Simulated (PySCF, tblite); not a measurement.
# C5H9FGe2: geometry, infrared bands and NMR shifts

What infrared bands and NMR shifts should C5H9FGe2 (`CC#[C][Ge@@]1([F])[CH2][CH2][GeH2]1`) show?

Programs: tblite 0.8.0 and PySCF 2.14.0, with density-fitted response routines of our own. Each step states its level of theory. These are calculated values for one molecule in the gas phase, unless marked as measured. Atoms count from 0, in the outputs and in this text.

**1. The molecule as given**

17 atoms, charge 0, multiplicity 1; geometry from: force field or distance geometry start.

Bonds of the start (Å): C0–C1 1.48, C1–C2 1.19, C2–Ge3 1.91, Ge3–F4 1.74, Ge3–C5 1.96, C5–C6 1.54, C6–Ge7 1.96, Ge7–Ge3 2.35, C0–H8 1.11, C0–H9 1.10, C0–H10 1.11, C5–H11 1.11, C5–H12 1.11, C6–H13 1.11, C6–H14 1.11, Ge7–H15 1.55, Ge7–H16 1.55.

**2. Geometry optimisation with GFN2-xTB**

What the job is given:

```
{"job": {"kind": "relax", "xc": "GFN2-xTB", "basis": "xTB"}, "charge": 0, "multiplicity": 1}
C      3.863000    -0.311000     0.533900
C      2.474000     0.098600     0.231600
C      1.354800     0.421300     0.003400
Ge    -0.436500     0.949200    -0.385400
F     -0.642800     2.444600    -1.250600
C     -1.579900    -0.514200    -0.999800
C     -2.536400    -0.682000     0.196000
Ge    -1.890800     0.690400     1.442600
H      4.164200    -1.121000    -0.158600
H      4.525500     0.561600     0.411100
H      3.914600    -0.676200     1.578400
H     -2.125700    -0.217700    -1.914300
H     -0.980100    -1.430700    -1.158600
H     -2.435000    -1.694300     0.651300
H     -3.591100    -0.472400    -0.093200
H     -2.886400     1.872800     1.598200
H     -1.198400     0.093200     2.690800
```

Started as:

```sh
OMP_NUM_THREADS=1 python probes_run.py task.json out
```

The driver reads the jobs from task.json and runs them one after another.

The program printed:

```text
step      E/eV     max force
  0    -647.98741    3.265
  1    -647.98970    5.477
  2    -648.19033    1.128
  3    -648.24297    0.776
  4    -648.29622    1.068
  5    -648.34667    0.720
  6    -648.39520    0.624
  7    -648.43825    0.532
  8    -648.47432    0.493
  9    -648.50249    0.400
 10    -648.52361    0.373
 11    -648.53930    0.338
 12    -648.54723    0.256
 13    -648.55136    0.173
 14    -648.55438    0.141
 15    -648.55743    0.157
 16    -648.56169    0.198
 17    -648.56687    0.236
 18    -648.57143    0.156
 19    -648.57410    0.101
 20    -648.57547    0.080
 21    -648.57665    0.088
 22    -648.57782    0.076
 23    -648.57875    0.081
 24    -648.57943    0.072
 25    -648.57989    0.053
 26    -648.58021    0.045
 27    -648.58050    0.057
 28    -648.58089    0.084
 29    -648.58151    0.095
 30    -648.58238    0.080
 31    -648.58323    0.058
 32    -648.58388    0.060
 33    -648.58445    0.076
 34    -648.58514    0.074
 35    -648.58598    0.084
 36    -648.58685    0.080
 37    -648.58762    0.057
 38    -648.58833    0.074
 39    -648.58911    0.090
 40    -648.58994    0.085
 41    -648.59064    0.066
 42    -648.59117    0.049
 43    -648.59163    0.057
 44    -648.59216    0.066
 45    -648.59280    0.091
 46    -648.59351    0.103
 47    -648.59426    0.103
 48    -648.59507    0.101
 49    -648.59596    0.097
 50    -648.59686    0.087
 51    -648.59760    0.076
 52    -648.59813    0.067
 53    -648.59851    0.054
 54    -648.59887    0.059
 55    -648.59935    0.090
 56    -648.60004    0.109
 57    -648.60100    0.109
 58    -648.60210    0.083
 59    -648.60302    0.080
 60    -648.60371    0.066
 61    -648.60429    0.061
 62    -648.60484    0.084
 63    -648.60541    0.093
 64    -648.60604    0.075
 65    -648.60678    0.052
 66    -648.60704    0.042
 67    -648.60725    0.024
 68    -648.60735    0.024
 69    -648.60744    0.026
 70    -648.60754    0.048
 71    -648.60768    0.035
 72    -648.60788    0.044
 73    -648.60809    0.030
 74    -648.60825    0.026
 75    -648.60837    0.024
 76    -648.60846    0.029
 77    -648.60853    0.030
 78    -648.60859    0.024
 79    -648.60863    0.019
 80    -648.60868    0.019
 81    -648.60873    0.020
 82    -648.60878    0.031
 83    -648.60883    0.030
 84    -648.60886    0.020
 85    -648.60890    0.014
 86    -648.60892    0.013
 87    -648.60894    0.018
 88    -648.60896    0.018
 89    -648.60899    0.019
 90    -648.60903    0.017
 91    -648.60905    0.009
```

Along the way: (not every step is listed)

```
step  energy from step 0 (eV)  largest force (eV/Å)
   0                   0.0000                3.2651
   1                  -0.0023                5.4767
   2                  -0.2029                1.1284
   3                  -0.2556                0.7756
   4                  -0.3088                1.0679
   5                  -0.3593                0.7198
   6                  -0.4078                0.6236
   7                  -0.4508                0.5316
   8                  -0.4869                0.4932
  15                  -0.5700                0.1568
  22                  -0.5904                0.0761
  29                  -0.5941                0.0955
  36                  -0.5994                0.0800
  43                  -0.6042                0.0565
  50                  -0.6095                0.0873
  57                  -0.6136                0.1090
  64                  -0.6186                0.0749
  71                  -0.6203                0.0353
  78                  -0.6212                0.0239
  85                  -0.6215                0.0136
  86                  -0.6215                0.0130
  87                  -0.6215                0.0177
  88                  -0.6216                0.0180
  89                  -0.6216                0.0195
  90                  -0.6216                0.0173
  91                  -0.6216                0.0088
```

Distances of close pairs at the start and the end, largest changes first:

```
   bond  before (Å)  after (Å)  change (Å)
Ge3–Ge7       2.350      2.472      +0.122
 Ge3–C5       1.956      2.045      +0.089
 Ge3–F4       1.740      1.809      +0.069
 C6–Ge7       1.963      2.027      +0.064
  C0–C1       1.479      1.445      -0.034
Ge7–H15       1.554      1.528      -0.025
 C6–H14       1.114      1.089      -0.025
 C6–H13       1.115      1.091      -0.023
```

The next job starts from the end point, and lists it.

**3. Harmonic vibrations with GFN2-xTB**

What the job is given:

```
{"job": {"kind": "ir", "xc": "GFN2-xTB", "basis": "xTB"}, "charge": 0, "multiplicity": 1}
C      4.087477    -0.268195     0.426788
C      2.694779     0.055667     0.216689
C      1.533494     0.326552     0.030804
Ge    -0.322689     0.797484    -0.184300
F     -0.167726     2.251396    -1.249118
C     -1.681992    -0.505126    -0.983939
C     -2.626063    -0.712968     0.200695
Ge    -2.123355     0.752228     1.508814
H      4.400570    -1.045281    -0.269522
H      4.697933     0.619712     0.267006
H      4.235667    -0.622936     1.446242
H     -2.181983    -0.006957    -1.814097
H     -1.259202    -1.432675    -1.362989
H     -2.460787    -1.687406     0.663690
H     -3.672937    -0.674743    -0.095813
H     -3.160385     1.870240     1.608287
H     -1.999798     0.295037     2.967410
```

The program printed:

```text
mode    cm-1     km/mol
  1     -23.8      0.02
  2      33.8      0.32
  3      45.0      0.49
  4      79.2      0.89
  5      97.7      8.08
  6     127.9      7.09
  7     160.5     17.95
  8     189.9     28.85
  9     229.9     41.50
 10     260.1      7.60
 11     303.5      1.03
 12     311.7      5.26
 13     316.6      1.79
 14     387.3    140.66
 15     417.9    156.05
 16     452.2      1.83
 17     485.5     26.08
 18     542.0    322.22
 19     591.8     81.96
 20     664.9    121.69
 21     744.5     24.67
 22     818.7    353.81
 23    1005.2     19.73
 24    1011.3      6.27
 25    1012.3      5.69
 26    1014.4     10.69
 27    1050.4      0.27
 28    1104.4      5.62
 29    1182.8      3.84
 30    1207.0      0.76
 31    1377.6      2.77
 32    1442.4      7.42
 33    1443.3      8.76
 34    1445.1      1.04
 35    1467.1      0.96
 36    1726.6    511.42
 37    1838.9    675.29
 38    2284.1    225.68
 39    2954.8     21.37
 40    2977.4     28.44
 41    2989.2     39.23
 42    3000.5     32.45
 43    3008.8     14.32
 44    3011.1     13.62
 45    3015.7     19.22
```

The strongest bands and the atoms that carry them (share of the mass-weighted mode):

```
cm⁻¹  km/mol                                atoms
 387   140.7  Ge3 38 %, C0 19 %, C1 11 %, C2 10 %
 418   156.1                    F4 72 %, Ge3 23 %
 542   322.2          H15 36 %, H16 29 %, C5 16 %
 665   121.7          H12 33 %, C5 22 %, H11 16 %
 819   353.8                   H15 46 %, H16 46 %
1727   511.4                   H16 66 %, H15 32 %
1839   675.3                   H15 66 %, H16 32 %
2284   225.7                     C1 55 %, C2 44 %
```

**4. Shielding tensors: PBE0/pcSseg-1**

Settings changed since step 3:

```diff
@@ -1,2 +1,2 @@
-{"job": {"kind": "ir", "xc": "GFN2-xTB", "basis": "xTB"}, "charge": 0, "multiplicity": 1}
+{"job": {"kind": "nmr", "xc": "PBE0", "basis": "pcSseg-1"}, "charge": 0, "multiplicity": 1}
 C      4.087477    -0.268195     0.426788
```

Level: GIAO PBE0/pcSseg-1 NMR shielding, non-relativistic, gas phase.

The program printed:

```text
coarse grid: 68280 points
cycle   1  E = -4448.2426839419  dE = -6.340e-01  |g| = 1.408e+00  |ddm| = 4.472e+00
cycle   2  E = -4447.9733174205  dE =  2.694e-01  |g| = 1.858e+00  |ddm| = 2.243e+00
cycle   3  E = -4448.4197930674  dE = -4.465e-01  |g| = 3.529e-01  |ddm| = 1.587e+00
cycle   4  E = -4448.4379465114  dE = -1.815e-02  |g| = 1.001e-01  |ddm| = 3.030e-01
cycle   5  E = -4448.4391968755  dE = -1.250e-03  |g| = 3.098e-02  |ddm| = 1.013e-01
cycle   6  E = -4448.4394096205  dE = -2.127e-04  |g| = 1.363e-02  |ddm| = 3.402e-02
cycle   7  E = -4448.4394510478  dE = -4.143e-05  |g| = 4.130e-03  |ddm| = 1.293e-02
cycle   8  E = -4448.4394552493  dE = -4.202e-06  |g| = 9.825e-04  |ddm| = 4.378e-03
final grid: 142072 points
cycle   9  E = -4448.4394266253  dE =  1.202e-07  |g| = 1.371e-03  |ddm| = 3.943e-03
cycle  10  E = -4448.4394259517  dE =  6.736e-07  |g| = 2.135e-03  |ddm| = 3.470e-03
cycle  11  E = -4448.4394270469  dE = -1.095e-06  |g| = 3.700e-04  |ddm| = 2.104e-03
cycle  12  E = -4448.4394270796  dE = -3.271e-08  |g| = 4.416e-05  |ddm| = 2.941e-04
cycle  13  E = -4448.4394270800  dE = -4.811e-10  |g| = 1.168e-05  |ddm| = 5.538e-05
converged SCF energy = -4448.4394270800

GIAO shielding tensors (ppm)
atom      isotropic    diamagn.    paramagn.     s11        s22        s33       span
  0 C      181.187     252.188     -71.001    172.462    173.212    197.886     25.423
  1 C       74.458     273.302    -198.844    -18.488    -13.790    255.652    274.141
  2 C       99.587     270.819    -171.232      8.492     16.475    273.793    265.301
  3 Ge    1225.722    2752.145   -1526.423   1103.429   1266.914   1306.823    203.394
  4 F      326.737     475.257    -148.520    267.733    345.239    367.240     99.508
  5 C      142.094     253.549    -111.455     89.019    160.826    176.438     87.420
  6 C      173.674     250.615     -76.942    149.596    179.049    192.375     42.779
  7 Ge    1359.110    2755.965   -1396.854    994.711   1392.410   1690.210    695.498
  8 H       29.636      28.581       1.055     24.476     27.879     36.553     12.077
  9 H       29.540      26.264       3.276     24.367     27.885     36.368     12.001
 10 H       29.641      28.630       1.011     24.451     28.102     36.370     11.919
 11 H       28.852      30.985      -2.133     23.932     28.173     34.449     10.518
 12 H       29.015      32.091      -3.076     23.257     27.930     35.859     12.602
 13 H       29.999      30.322      -0.323     25.369     27.945     36.682     11.313
 14 H       30.094      28.544       1.550     24.742     27.348     38.192     13.450
 15 H       26.003      28.546      -2.543     20.312     21.211     36.486     16.174
 16 H       25.971      28.553      -2.581     19.752     21.141     37.020     17.268
```

Run time: 50 s. Hardware: 1 thread of Arm Neoverse V1, shared host; peak memory 1.1 GiB.

Shifts follow as δ = σ(reference) − σ, with reference shieldings (ppm) from runs at the same level and on the same kind of geometry: 1H TMS 31.72, 13C TMS 186.9, 19F CFCl3 170.9, 73Ge GeMe4 1331. The references are single molecules in the gas phase, so shifts against H2O, NH3, PH3, H3PO4 or CFCl3 are not on the usual liquid scales and can be off by tens of ppm. Atoms listed in one row are averaged.

```
      atoms                                                    environment  σ (ppm)  δ (ppm)
         C1                                                  alkyne carbon     74.5    112.5
         C2                                                  alkyne carbon     99.6     87.3
         C5                                           sp3 CH2 bonded to Ge    142.1     44.8
         C6                                           sp3 CH2 bonded to Ge    173.7     13.3
         C0                                      propargylic methyl carbon    181.2      5.7
        H16  hydrogen on a germanium bonded to C, Ge, in a 4-membered ring    25.97     5.75
        H15  hydrogen on a germanium bonded to C, Ge, in a 4-membered ring    26.00     5.71
        H11                            hydrogen on an sp3 CH2 bonded to Ge    28.85     2.87
        H12                            hydrogen on an sp3 CH2 bonded to Ge    29.02     2.70
H8, H9, H10                        hydrogen on a propargylic methyl carbon    29.61     2.11
        H13                            hydrogen on an sp3 CH2 bonded to Ge    30.00     1.72
        H14                            hydrogen on an sp3 CH2 bonded to Ge    30.09     1.62
        Ge3           germanium bonded to 2 C, F, Ge, in a 4-membered ring     1226      105
        Ge7           germanium bonded to C, Ge, 2 H, in a 4-membered ring     1359      -28
         F4                                          fluorine bonded to Ge    326.7   -155.8
```

The run also stored atomic charges by several schemes (e):

```
atoms  Mulliken    IAO  Hirshfeld  ESP fit
   C0     -0.15  -0.44      -0.09    -0.55
   C1     -0.26   0.02      -0.02     0.25
   C2     -0.38  -0.35      -0.19    -0.48
  Ge3      1.01   0.94       0.41     0.64
   F4     -0.50  -0.53      -0.28    -0.36
   C5     -0.46  -0.50      -0.15    -0.25
   C6     -0.43  -0.48      -0.15    -0.11
  Ge7      0.10   0.32       0.25     0.00
```

Mayer bond orders: C0–C1 1.17, C1–C2 2.76, C2–Ge3 0.78, Ge3–F4 0.80, Ge3–C5 0.90, C5–C6 0.97, C6–Ge7 0.93, Ge7–Ge3 0.87.

Ring of atoms Ge3, C5, C6, Ge7: NICS(0) -0.2, NICS(1) -1.2, NICS(1)zz 3.8 ppm (means of both faces).

**5. Summary of results**

| quantity | value |
| --- | --- |
| strongest single infrared mode (GFN2-xTB) | 1839 cm⁻¹, 675 km/mol |
| zero-point energy (GFN2-xTB) | 71.2 kcal/mol |
| 13C shifts against TMS (PBE0/pcSseg-1) | 112.5, 87.3, 44.8, 13.3, 5.7 ppm |
| 1H shifts against TMS (PBE0/pcSseg-1, means over atoms taken as alike) | 5.75, 5.71, 2.87, 2.70, 2.11, 1.72, 1.62 ppm |
| 73Ge shifts against GeMe4 (PBE0/pcSseg-1) | 105, -28 ppm |
| 19F shifts against CFCl3 (PBE0/pcSseg-1) | -155.8 ppm |

**Reading.** The optimisation took 91 steps and gained 0.622 eV; among the close pairs (by a distance rule), Ge3–Ge7 changed most, from 2.350 to 2.472 Å. The lowest mode is imaginary (24i cm⁻¹), so the xTB geometry is not a minimum. The strongest single mode, at 1839 cm⁻¹, moves mainly H15. Unscaled tight-binding wavenumbers are off by several per cent, some by more. Its intensities can rank the bands wrongly. At PBE0/pcSseg-1: Shielding is most anisotropic at Ge7 (span 695 ppm, paramagnetic term -1397 ppm). Spin-orbit coupling is left out, which matters for shieldings and couplings at and beside the heavy atoms.
